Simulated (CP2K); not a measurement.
# C2H9NSi2 (SMILES CC1[SiH2]N[SiH2]1) at MNDOD

Aim: the vertical electron affinity of C2H9NSi2 at MNDOD, from 2 runs. 

The results are computed with CP2K 2026.2.

7 further runs of the same task are left out: 2 that didn't finish, 5 set aside as unsound or not needed.

**1. The structure to begin with**

C2H9NSi2 has 14 atoms, charge 0, and is taken as a singlet. As SMILES, `CC1[SiH2]N[SiH2]1`. The coordinates come from a GFN2-xTB relaxation.

Bond lengths: C1–C2 1.522 Å, C2–Si3 1.921 Å, Si3–N4 1.742 Å, C2–Si5 1.921 Å, N4–Si5 1.742 Å, C1–H6 1.090 Å, C1–H7 1.088 Å, C1–H8 1.090 Å, C2–H9 1.091 Å, Si3–H10 1.464 Å, Si3–H11 1.465 Å, N4–H12 1.006 Å, Si5–H13 1.464 Å, Si5–H14 1.464 Å. Some angles: C1–C2–Si3 117.1°, C1–C2–Si5 117.2°, Si3–C2–Si5 89.5°, C2–Si3–N4 84.3°, Si3–N4–Si5 101.8°, C2–Si5–N4 84.3°, C1–C2–H9 108.0°, Si3–C2–H9 112.1°, Si5–C2–H9 112.1°, C2–C1–H6 111.0°.

**2. The energy at MNDOD**

Contents of job.inp:

```
&GLOBAL
    PROJECT job
    RUN_TYPE ENERGY
    PRINT_LEVEL MEDIUM
&END GLOBAL

&FORCE_EVAL
    METHOD QUICKSTEP
    &DFT
        # Quickstep
        &QS
            METHOD MNDOD
            EPS_DEFAULT 1.0E-10
            &SE
                &COULOMB
                    CUTOFF [angstrom] 50
                    RC_RANGE [angstrom] 0
                &END COULOMB
                &EXCHANGE
                    CUTOFF [angstrom] 50
                    RC_RANGE [angstrom] 0
                &END EXCHANGE
            &END SE
        &END QS
        # cluster boundary conditions
        &POISSON
            PERIODIC NONE
            POISSON_SOLVER ANALYTIC
        &END POISSON
        # SCF settings
        &SCF
            SCF_GUESS ATOMIC
            EPS_SCF 1.0E-06
            MAX_SCF 40
            &OT
                MINIMIZER DIIS
                PRECONDITIONER FULL_ALL
            &END OT
            &OUTER_SCF
                EPS_SCF 1.0E-06
                MAX_SCF 5
            &END OUTER_SCF
        &END SCF
        # extra output
        &PRINT
            &MOMENTS
                PERIODIC F
                REFERENCE COM
                MAX_MOMENT 1
            &END MOMENTS
            &MO_CUBES
                NLUMO 3
                NHOMO -1
                WRITE_CUBE F
            &END MO_CUBES
            &HIRSHFELD OFF
            &END HIRSHFELD
        &END PRINT
    &END DFT
    &SUBSYS
        # vacuum box
        &CELL
            ABC 16.9 16.8 15.4
            PERIODIC NONE
        &END CELL
        &COORD
            C      6.979740     9.911255     8.139905
            C      8.057790     8.857205     8.345295
            Si     9.834490     9.295805     7.762525
            N      9.677000     7.868685     6.775985
            Si     8.055010     7.354585     7.148825
            H      7.155730    10.778295     8.776575
            H      6.962250    10.251225     7.106665
            H      5.993800     9.512945     8.380325
            H      8.032480     8.549015     9.391975
            H      9.968520    10.528465     6.983695
            H     10.906200     9.196995     8.755845
            H     10.342960     7.457895     6.143685
            H      7.995210     6.021705     7.752455
            H      7.141400     7.443775     6.008025
        &END COORD
    &END SUBSYS
&END FORCE_EVAL
```

Run with:

```
$ OMP_NUM_THREADS=1 cp2k.psmp job.inp > job.out
```

Log:

```text
CP2K| version string:                                       CP2K version 2026.2
[...]
 GLOBAL| Method name                                                        CP2K
[...]
 GLOBAL| Run type                                                         ENERGY
[...]
                             - Atoms:                                         14
[...]
                             - Spherical basis functions:                     39
[...]
 Number of electrons:                                                         30
[...]
     1 OT DIIS     0.15E+00    0.0     0.28518677       -20.7762157065 -2.08E+01
[...]
     8 OT DIIS     0.15E+00    0.0     0.00000025       -28.1132573655 -1.90E-10
  *** SCF run converged in     8 steps ***
  Core-core repulsion energy [eV]:                           2198.34349480614355
  Core Hamiltonian energy [eV]:                             -1169.82521854659171
  Two-electron integral energy [eV]:                        -3587.03782778252435
  Electronic energy [eV]:                                   -2963.34413243785366
  Total energy [eV]:                                         -765.00063763171033
  Atomic reference energy [eV]:                               763.80335635636129
  Heat of formation [kcal/mol]:                               -27.60996430595707
[...]
 SE_DIPOLE| Moment [Debye]         -0.16643641       0.12329119       0.10012519
 SE_DIPOLE| Derivative [a.u.]       0.00000000       0.00000000       0.00000000
 *** WARNING in qs_scf_post_se.F:140 :: Printing of MO cube files not ***
 *** implemented for Semi-Empirical method.                           ***
 ENERGY| Total FORCE_EVAL ( QS ) energy [hartree]            -28.113257365534224
[...]
```

Run time: 1.2 s. Hardware: 1 thread of Intel Xeon 6975P-C (Granite Rapids), shared host; peak memory 0.19 GiB.

**3. The doublet anion at the same level**

Contents of run.inp:

```
&GLOBAL
  PROJECT_NAME run
  RUN_TYPE ENERGY
  PRINT_LEVEL MEDIUM
&END

&FORCE_EVAL
  METHOD QS
  &DFT
    CHARGE -1
    MULTIPLICITY 2
    UKS T
    &QS
      METHOD MNDOD
      EPS_DEFAULT 1.0E-10
      &SE
        &COULOMB
          CUTOFF [angstrom] 50
          RC_RANGE [angstrom] 0
        &END
        &EXCHANGE
          CUTOFF [angstrom] 50
          RC_RANGE [angstrom] 0
        &END
      &END
    &END
    &POISSON
      PERIODIC NONE
      POISSON_SOLVER ANALYTIC
    &END
    &SCF
      SCF_GUESS ATOMIC
      EPS_SCF 1.0E-06
      MAX_SCF 80
      ADDED_MOS 4
      &DIAGONALIZATION
        ALGORITHM STANDARD
      &END
      &MIXING
        METHOD DIRECT_P_MIXING
        ALPHA 0.4
      &END
    &END
    &PRINT
      &MOMENTS
        PERIODIC F
        REFERENCE COM
        MAX_MOMENT 1
      &END
      &MO ON
        ENERGIES T
        OCCUPATION_NUMBERS T
        NDIGITS 6
        &EACH
          QS_SCF 0
        &END
        ADD_LAST NUMERIC
      &END
      &HIRSHFELD OFF
      &END
    &END
  &END
  # atoms, cell and kinds
  &SUBSYS
    # vacuum box
    &CELL
      ABC [angstrom] 16.9 16.8 15.4
      PERIODIC NONE
    &END
    &COORD
      C      6.979740     9.911255     8.139905
      C      8.057790     8.857205     8.345295
      Si     9.834490     9.295805     7.762525
      N      9.677000     7.868685     6.775985
      Si     8.055010     7.354585     7.148825
      H      7.155730    10.778295     8.776575
      H      6.962250    10.251225     7.106665
      H      5.993800     9.512945     8.380325
      H      8.032480     8.549015     9.391975
      H      9.968520    10.528465     6.983695
      H     10.906200     9.196995     8.755845
      H     10.342960     7.457895     6.143685
      H      7.995210     6.021705     7.752455
      H      7.141400     7.443775     6.008025
    &END
  &END
&END
```

Run with:

```
$ OMP_NUM_THREADS=1 cp2k.psmp -i run.inp > run.out 2>&1
```

Log:

```text
CP2K| version string:                                       CP2K version 2026.2
[...]
 GLOBAL| Method name                                                        CP2K
[...]
 GLOBAL| Run type                                                         ENERGY
[...]
                             - Atoms:                                         14
[...]
                             - Spherical basis functions:                     39
[...]
 Number of electrons:                                                         16
[...]
     1 P_Mix/Diag. 0.40E+00    0.0     0.40127167       -19.1289378239 -1.91E+01
[...]
    26 DIIS/Diag.  0.37E-06    0.0     0.00000095       -28.0661662340 -1.31E-11
  *** SCF run converged in    26 steps ***
  Core-core repulsion energy [eV]:                           2198.34349480614355
  Core Hamiltonian energy [eV]:                             -1184.80336582991845
  Two-electron integral energy [eV]:                        -3554.51870350033232
  Electronic energy [eV]:                                   -2962.06271758008461
  Total energy [eV]:                                         -763.71922277394117
  Atomic reference energy [eV]:                               763.80335635636129
  Heat of formation [kcal/mol]:                                 1.94016665538771
[...]
 SE_DIPOLE| Moment [Debye]          2.24027019      -1.55168090      -1.53731653
 SE_DIPOLE| Derivative [a.u.]       0.00000000       0.00000000       0.00000000
 ENERGY| Total FORCE_EVAL ( QS ) energy [hartree]            -28.066166233950320
[...]
```

Run time: 0.94 s. Hardware: 1 thread of Intel Xeon 6975P-C (Granite Rapids), shared host; peak memory 0.18 GiB.

**4. Summary of results**

Level: MNDOD.

| quantity | value |
| --- | --- |
| singlet C2H9NSi2: total energy | -28.11326 Eh |
| singlet C2H9NSi2: dipole moment | 0.23 D |
| singlet C2H9NSi2: heat of formation | -27.6 kcal/mol |
| doublet anion: total energy | -28.06617 Eh |
| doublet anion: HOMO energy (highest over α and β) | 0.92 eV |
| doublet anion: LUMO energy (lowest over α and β) | 6.72 eV |
| doublet anion: heat of formation | 1.9 kcal/mol |
| vertical electron affinity (to the doublet anion) | -1.281 eV |

In words: The anion lies 1.28 eV (30 kcal/mol) above the neutral: the electron isn't bound at this level. The HOMO (doublet anion) lies at positive energy, 0.92 eV: the electron is unbound at this level or held by a compact basis; values depend on the basis.
